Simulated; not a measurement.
# C₂H₅NZn: an energy map over angle C1–C2–N3 and dihedral C1–C2–N3–H7

A grid of calculations on C₂H₅NZn, SMILES C=[C](N)[ZnH], to see where the energy is lowest and how it rises around there.

The runs use an electronic-structure code; RKS PBE-D4/def2-TZVP.

### Step 1. The system as given

SMILES `C=[C](N)[ZnH]`, 9 atoms, charge 0, spin multiplicity 1.

Atoms are counted from 1 here; the program's logs count them from 0.

Bond lengths: C1–C2 1.364 Å, C1–H5 1.108 Å, C1–H6 1.101 Å, C2–N3 1.388 Å, C2–Zn4 1.943 Å, N3–H7 1.019 Å, N3–H8 1.026 Å, Zn4–H9 1.548 Å. Angles: C2–C1–H5 122.4°, C2–C1–H6 121.7°, H5–C1–H6 115.9°, C1–C2–N3 123.0°, C1–C2–Zn4 112.8°, N3–C2–Zn4 123.9°, C2–N3–H7 117.8°, C2–N3–H8 116.8°, H7–N3–H8 112.5°, C2–Zn4–H9 175.4°.

Geometry (Å):

```tsv
atom	x (Å)	y (Å)	z (Å)
C1	-0.00351	0.74820	-1.06868
C2	0.04737	-0.09964	-0.00082
N3	0.77755	-1.27947	-0.00605
Zn4	-1.13778	0.43549	1.44260
H5	0.58340	0.57575	-1.99259
H6	-0.64697	1.64185	-1.06740
H7	1.09180	-1.64825	0.89050
H8	1.48374	-1.38396	-0.74284
H9	-2.10701	0.96373	2.52810
```

This geometry comes from a loose relaxation at PBE in a small basis, which is not shown.

### Step 2. The minimum at this level

Contents of input.yaml:

```yaml
crystal:
  periodic: [false, false, false]
  atoms:
    - { symbol: C, position_ang: [-0.003508, 0.748203, -1.068677] }
    - { symbol: C, position_ang: [0.047371, -0.099637, -0.000824] }
    - { symbol: "N", position_ang: [0.777555, -1.279473, -0.006054] }
    - { symbol: Zn, position_ang: [-1.137784, 0.435488, 1.442595] }
    - { symbol: H, position_ang: [0.583403, 0.575747, -1.992588] }
    - { symbol: H, position_ang: [-0.646965, 1.641854, -1.067403] }
    - { symbol: H, position_ang: [1.0918, -1.648247, 0.890498] }
    - { symbol: H, position_ang: [1.483739, -1.383961, -0.742842] }
    - { symbol: H, position_ang: [-2.10701, 0.963726, 2.528097] }
basis:
  gaussian: { orbitals: def2-TZVP }
hamiltonian:
  xc: pbe
  dispersion: d4
output:
  forces: true
relax:
  f_tol: 0.003
  max_steps: 120
```

On the command line:

```console
> dft run input.yaml --threads 1 --pin off --max-ram 2560MiB --backend cpu --events-out ev --progress --plain --runs-dir out
```

The log of the run, shortened:

```text
Warning: RAYON_NUM_THREADS=1 ignored (pool sized by the plan → 1); use --threads N
[...]
Functional definition: PBE
[...]
1195 factors; their error is unknown
[...]
mean field -52053.57130241 eV, -1912.9334621858 hartree, gradient 1.8e-5 eV, S^2 0.000000; 0 other end points of the search recorded, 0 dependent functions left out
[...]
reference -52053.57134884 eV, -1912.9334638921 hartree; 27, 27 occupied and 144, 144 virtual orbitals, 1195 factors
relax step   1: F+E_penalty+E_count = -52053.73457950 eV  Δ(F+E_penalty+E_count) = +0.000e0 eV  max|allowed force component| = 3.479e-1 eV/Å  Δτ_max = 0.0000 Å  (33 SCF iters, accepted)
[...]
relax step   7: F+E_penalty+E_count = -52053.74393766 eV  Δ(F+E_penalty+E_count) = +5.028e-6 eV  max|allowed force component| = 1.256e-2 eV/Å  Δτ_max = 0.0028 Å  (36 SCF iters, rejected (line search))
[...]
relax step   8: F+E_penalty+E_count = -52053.74395543 eV  Δ(F+E_penalty+E_count) = -1.274e-5 eV  max|allowed force component| = 2.774e-3 eV/Å  Δτ_max = 0.0013 Å  (36 SCF iters, accepted)
1195 factors; their error is unknown
[...]
mean field -52053.58048706 eV, -1912.9337997153 hartree, gradient 1.4e-5 eV, S^2 0.000000; 1 other end points of the search recorded, 0 dependent functions left out
[...]
reference -52053.58053341 eV, -1912.9338014188 hartree; 27, 27 occupied and 144, 144 virtual orbitals, 1195 factors
Total energy: -52053.74400178 eV, -1912.9398087705 hartree
Atom 0 at     0.008038     0.747436    -1.085345 Å, force    -0.001426    -0.000006     0.001121 eV/Å
Atom 1 at     0.034770    -0.076428    -0.009975 Å, force     0.001604     0.002298    -0.001640 eV/Å
Atom 2 at     0.755535    -1.267838    -0.002709 Å, force    -0.000542    -0.001724     0.002774 eV/Å
Atom 3 at    -1.138922     0.432935     1.450213 Å, force     0.000066    -0.001583    -0.000653 eV/Å
Atom 4 at     0.599069     0.550580    -1.989687 Å, force     0.000514     0.000137    -0.000056 eV/Å
Atom 5 at    -0.616681     1.640549    -1.107165 Å, force    -0.000373    -0.000059    -0.000435 eV/Å
Atom 6 at     1.075250    -1.611894     0.895428 Å, force    -0.000139    -0.000332    -0.001643 eV/Å
Atom 7 at     1.462126    -1.372109    -0.732046 Å, force    -0.000051     0.000596     0.000471 eV/Å
Atom 8 at    -2.090584     0.910470     2.564088 Å, force     0.000347     0.000673     0.000061 eV/Å
Dipole moment:     0.280655    -0.176371     0.104898 e Å
```

Run time: 47 s. Hardware: 1 thread of Arm Neoverse V2, shared host; peak memory 0.34 GiB.

Relaxation path:

```tsv
step	energy from step 1 (eV)	largest force component (eV/Å)
1	0.0000	0.3479
2	-0.0075	0.1695
3	-0.0087	0.0561
4	-0.0090	0.0233
5	-0.0093	0.0514
6	-0.0094	0.0147
7	-0.0094	0.0126
8	-0.0094	0.0028
```

Bonds that changed most:

```tsv
bond	before (Å)	after (Å)	change (Å)
C1–H6	1.101	1.090	-0.011
C1–H5	1.108	1.098	-0.010
C1–C2	1.364	1.355	-0.010
Zn4–H9	1.548	1.541	-0.007
N3–H7	1.019	1.014	-0.006
N3–H8	1.026	1.021	-0.005
C2–N3	1.388	1.392	+0.005
C2–Zn4	1.943	1.941	-0.001
```

### Step 3. Plan of the scan

- angle C1–C2–N3: 9 values from 77.3 to 167.3 °
- dihedral C1–C2–N3–H7: 10 values from −180 to 144 °, periodic

Nothing else is relaxed (all other coordinates rigid). Energies count from the relaxed molecule at the same level. Points are written as (first, second).

Of the runs on the grid, 3 are shown in the steps below; the others differ only in the two coordinates.

### Step 4. The run at (167.3°, 72°)

Contents of input.yaml:

```yaml
crystal:
  periodic: [false, false, false]
  atoms:
    - { symbol: C, position_ang: [-0.558828, 1.107602, -0.295635] }
    - { symbol: C, position_ang: [0.03477, -0.076428, -0.009975] }
    - { symbol: "N", position_ang: [0.755535, -1.267838, -0.002709] }
    - { symbol: Zn, position_ang: [-1.138922, 0.432935, 1.450213] }
    - { symbol: H, position_ang: [-0.388776, 1.635177, -1.243607] }
    - { symbol: H, position_ang: [-1.247858, 1.585577, 0.400912] }
    - { symbol: H, position_ang: [1.765795, -1.199346, 0.041156] }
    - { symbol: H, position_ang: [0.44343, -1.987921, -0.655508] }
    - { symbol: H, position_ang: [-2.090584, 0.91047, 2.564088] }
basis:
  gaussian: { orbitals: def2-TZVP }
hamiltonian:
  xc: pbe
  dispersion: d4
output:
  forces: true
```

On the command line:

```console
> dft run input.yaml --threads 1 --pin off --max-ram 2560MiB --backend cpu --events-out ev --progress --plain --runs-dir out
```

The log of the run, shortened:

```text
Warning: RAYON_NUM_THREADS=1 ignored (pool sized by the plan → 1); use --threads N
[...]
Functional definition: PBE
[...]
1195 factors; their error is unknown
[...]
mean field -52050.12253037 eV, -1912.8067221510 hartree, gradient 4.3e-5 eV, S^2 0.000000; 0 other end points of the search recorded, 0 dependent functions left out
[...]
reference -52050.12257678 eV, -1912.8067238566 hartree; 27, 27 occupied and 144, 144 virtual orbitals, 1195 factors
Total energy: -52050.28463885 eV, -1912.8126795276 hartree
Atom 0 at    -0.558828     1.107602    -0.295635 Å, force     3.434339    -1.611736    -4.374160 eV/Å
Atom 1 at     0.034770    -0.076428    -0.009975 Å, force    -2.427918     1.018041     3.173626 eV/Å
Atom 2 at     0.755535    -1.267838    -0.002709 Å, force     0.563058    -0.646462    -0.866960 eV/Å
Atom 3 at    -1.138922     0.432935     1.450213 Å, force    -0.712688    -2.538086     4.064037 eV/Å
Atom 4 at    -0.388776     1.635177    -1.243607 Å, force    -0.332797     0.795900    -0.249522 eV/Å
Atom 5 at    -1.247858     1.585577     0.400912 Å, force    -0.923672     2.420339    -0.968899 eV/Å
Atom 6 at     1.765795    -1.199346     0.041156 Å, force     0.312861     0.220420    -0.408634 eV/Å
Atom 7 at     0.443430    -1.987921    -0.655508 Å, force     0.136197     0.230299    -0.321099 eV/Å
Atom 8 at    -2.090584     0.910470     2.564088 Å, force    -0.049380     0.111286    -0.048387 eV/Å
Dipole moment:     0.330295    -0.111812    -0.490362 e Å
```

Wall time 4.8 s (1 thread of Arm Neoverse V2, shared host); peak memory 0.19 GiB.

On the map this point reads 334 kJ/mol.

### Step 5. The run at (88.6°, −108°)

Contents of input.yaml:

```yaml
crystal:
  periodic: [false, false, false]
  atoms:
    - { symbol: C, position_ang: [0.463798, 0.136699, -1.277413] }
    - { symbol: C, position_ang: [0.03477, -0.076428, -0.009975] }
    - { symbol: "N", position_ang: [0.755535, -1.267838, -0.002709] }
    - { symbol: Zn, position_ang: [-1.138922, 0.432935, 1.450213] }
    - { symbol: H, position_ang: [1.168697, -0.539371, -1.77936] }
    - { symbol: H, position_ang: [0.114908, 0.986124, -1.86491] }
    - { symbol: H, position_ang: [0.226186, -2.131266, -0.041725] }
    - { symbol: H, position_ang: [1.534678, -1.319759, 0.654799] }
    - { symbol: H, position_ang: [-2.090584, 0.91047, 2.564088] }
basis:
  gaussian: { orbitals: def2-TZVP }
hamiltonian:
  xc: pbe
  dispersion: d4
output:
  forces: true
```

On the command line:

```console
> dft run input.yaml --threads 1 --pin off --max-ram 2560MiB --backend cpu --events-out ev --progress --plain --runs-dir out
```

The log of the run, shortened:

```text
Warning: RAYON_NUM_THREADS=1 ignored (pool sized by the plan → 1); use --threads N
[...]
Functional definition: PBE
[...]
1195 factors; their error is unknown
[...]
mean field -52051.29640999 eV, -1912.8498614313 hartree, gradient 2.2e-5 eV, S^2 0.000000; 0 other end points of the search recorded, 0 dependent functions left out
[...]
reference -52051.29645773 eV, -1912.8498631858 hartree; 27, 27 occupied and 144, 144 virtual orbitals, 1195 factors
Total energy: -52051.45713636 eV, -1912.8557680162 hartree
Atom 0 at     0.463798     0.136699    -1.277413 Å, force    -1.994800     4.213340    -1.599947 eV/Å
Atom 1 at     0.034770    -0.076428    -0.009975 Å, force     0.859223     0.159525    -2.645906 eV/Å
Atom 2 at     0.755535    -1.267838    -0.002709 Å, force     1.829497    -5.161508     4.275179 eV/Å
Atom 3 at    -1.138922     0.432935     1.450213 Å, force     0.038835     0.533601    -0.487782 eV/Å
Atom 4 at     1.168697    -0.539371    -1.779360 Å, force    -0.263461     0.504820    -0.015662 eV/Å
Atom 5 at     0.114908     0.986124    -1.864910 Å, force    -0.231344     0.720411    -0.499436 eV/Å
Atom 6 at     0.226186    -2.131266    -0.041725 Å, force    -0.098006    -0.349680     0.438454 eV/Å
Atom 7 at     1.534678    -1.319759     0.654799 Å, force    -0.196497    -0.427702     0.456598 eV/Å
Atom 8 at    -2.090584     0.910470     2.564088 Å, force     0.056554    -0.192806     0.078502 eV/Å
Dipole moment:     0.039348    -0.241300     0.177486 e Å
```

It took 4.8 s on 1 thread of Arm Neoverse V2, shared host; peak memory 0.19 GiB.

That is 221 kJ/mol from the zero.

### Step 6. Grid point (122.3°, 144°)

Contents of input.yaml:

```yaml
crystal:
  periodic: [false, false, false]
  atoms:
    - { symbol: C, position_ang: [0.00827, 0.747194, -1.085536] }
    - { symbol: C, position_ang: [0.03477, -0.076428, -0.009975] }
    - { symbol: "N", position_ang: [0.755535, -1.267838, -0.002709] }
    - { symbol: Zn, position_ang: [-1.138922, 0.432935, 1.450213] }
    - { symbol: H, position_ang: [0.599406, 0.550072, -1.989752] }
    - { symbol: H, position_ang: [-0.616356, 1.640364, -1.107647] }
    - { symbol: H, position_ang: [1.19784, -1.537896, 0.868311] }
    - { symbol: H, position_ang: [1.355219, -1.437268, -0.811256] }
    - { symbol: H, position_ang: [-2.090584, 0.91047, 2.564088] }
basis:
  gaussian: { orbitals: def2-TZVP }
hamiltonian:
  xc: pbe
  dispersion: d4
output:
  forces: true
```

On the command line:

```console
> dft run input.yaml --threads 1 --pin off --max-ram 2560MiB --backend cpu --events-out ev --progress --plain --runs-dir out
```

The log of the run, shortened:

```text
Warning: RAYON_NUM_THREADS=1 ignored (pool sized by the plan → 1); use --threads N
[...]
Functional definition: PBE
[...]
1195 factors; their error is unknown
[...]
mean field -52053.56883728 eV, -1912.9333715938 hartree, gradient 2.8e-5 eV, S^2 0.000000; 0 other end points of the search recorded, 0 dependent functions left out
[...]
reference -52053.56888376 eV, -1912.9333733020 hartree; 27, 27 occupied and 144, 144 virtual orbitals, 1195 factors
Total energy: -52053.73236594 eV, -1912.9393811611 hartree
Atom 0 at     0.008270     0.747194    -1.085536 Å, force    -0.057976    -0.039887    -0.006949 eV/Å
Atom 1 at     0.034770    -0.076428    -0.009975 Å, force     0.131335     0.137701    -0.000433 eV/Å
Atom 2 at     0.755535    -1.267838    -0.002709 Å, force    -0.080093    -0.101071    -0.050196 eV/Å
Atom 3 at    -1.138922     0.432935     1.450213 Å, force     0.013268    -0.012096     0.019072 eV/Å
Atom 4 at     0.599406     0.550072    -1.989752 Å, force    -0.001640    -0.010915    -0.004489 eV/Å
Atom 5 at    -0.616356     1.640364    -1.107647 Å, force    -0.024145    -0.004730    -0.012729 eV/Å
Atom 6 at     1.197840    -1.537896     0.868311 Å, force    -0.046644    -0.038263     0.037480 eV/Å
Atom 7 at     1.355219    -1.437268    -0.811256 Å, force     0.069098     0.068289     0.015708 eV/Å
Atom 8 at    -2.090584     0.910470     2.564088 Å, force    -0.003204     0.000972     0.002536 eV/Å
Dipole moment:     0.285808    -0.165510     0.073533 e Å
```

Run time: 4.8 s. Hardware: 1 thread of Arm Neoverse V2, shared host; peak memory 0.19 GiB.

That is 1.1 kJ/mol from the zero.

### Step 7. Energy over the grid

90 points were computed. Energies in kJ/mol, from the relaxed molecule at the same level:

```
dihedral C1–C2–N3–H7 (°) ↓, angle C1–C2–N3 (°) →  77.3  88.6  99.8  111.1  122.3  133.6  144.8  156.1  167.3
                                             144   614   246    87     19      1     16     56    122    239
                                             108   571   257   108     42     25     43     88    162    288
                                              72   524   266   131     67     51     70    119    199    334
                                              36   573   269   120     52     33     48     92    163    286
                                               0   620   256    96     26      7     20     59    124    239
                                             −36   509   222    85     23      7     23     63    129    245
                                             −72   443   211    92     39     29     51     99    175    300
                                            −108   443   221   106     55     49     74    128    212    346
                                            −144   454   221   101     46     34     55    101    175    298
                                            −180   506   224    87     25      8     23     63    129    244
```

On the same grid, largest force on an atom (eV/Å):

```tsv
dihedral C1–C2–N3–H7 (°) ↓, angle C1–C2–N3 (°) →	77.3	88.6	99.8	111.1	122.3	133.6	144.8	156.1	167.3
144	14.4	7.6	3.8	1.6	0.2	1.6	2.9	3.8	5.0
108	13.8	8.0	4.4	2.2	1.1	1.9	3.1	3.8	5.3
72	13.5	8.7	5.3	3.1	2.0	2.5	3.5	4.2	5.8
36	14.3	8.7	5.0	2.7	1.6	2.1	3.1	3.8	5.3
0	14.9	8.3	4.4	2.2	0.9	1.7	2.9	3.8	5.0
−36	13.0	7.5	4.1	2.0	0.6	1.6	3.0	3.8	5.0
−72	11.8	7.0	3.9	2.0	1.1	2.1	3.3	4.0	5.3
−108	11.6	6.9	4.0	2.4	1.9	2.8	3.9	4.6	5.8
−144	11.7	7.0	3.8	2.0	1.5	2.4	3.4	4.1	5.3
−180	12.7	7.1	3.7	1.6	0.6	1.8	3.1	3.9	5.0
```

Energy (kJ/mol) at eleven even steps along the easiest path on the interpolated surface, from its minimum near (122.3°, 144°): 0, 4, 15, 30, 42, 47, 43, 31, 17, 7, 4.

### Step 8. Summary of results

```
                       quantity                                                                  value
                   lowest point                                             (122.3°, 144°), 1.1 kJ/mol
         highest computed point                               (77.3°, 0°), 619 kJ/mol above the lowest
largest force on an atom (eV/Å)  0.2 at (122.3°, 144°) to 14.9 at (77.3°, 0°); 0.2 at the lowest point
        time for the whole task                                       9.3 min on 1 thread, shared host
```

The lowest computed point is at (122.3°, 144°), 1.1 kJ/mol from the relaxed molecule at the same level. There is a further well near (122.3°, 0°) (6 kJ/mol above the lowest at that grid point). The highest computed point, (77.3°, 0°), lies 619 kJ/mol above the lowest. On the interpolated surface the easiest way out of the lowest well to the well at (122.3°, 0°) passes a barrier of about 47 kJ/mol. Round the minimum the two coordinates are nearly uncoupled. Between some neighbouring points the energy changes steeply; a change of electronic state there was not ruled out.
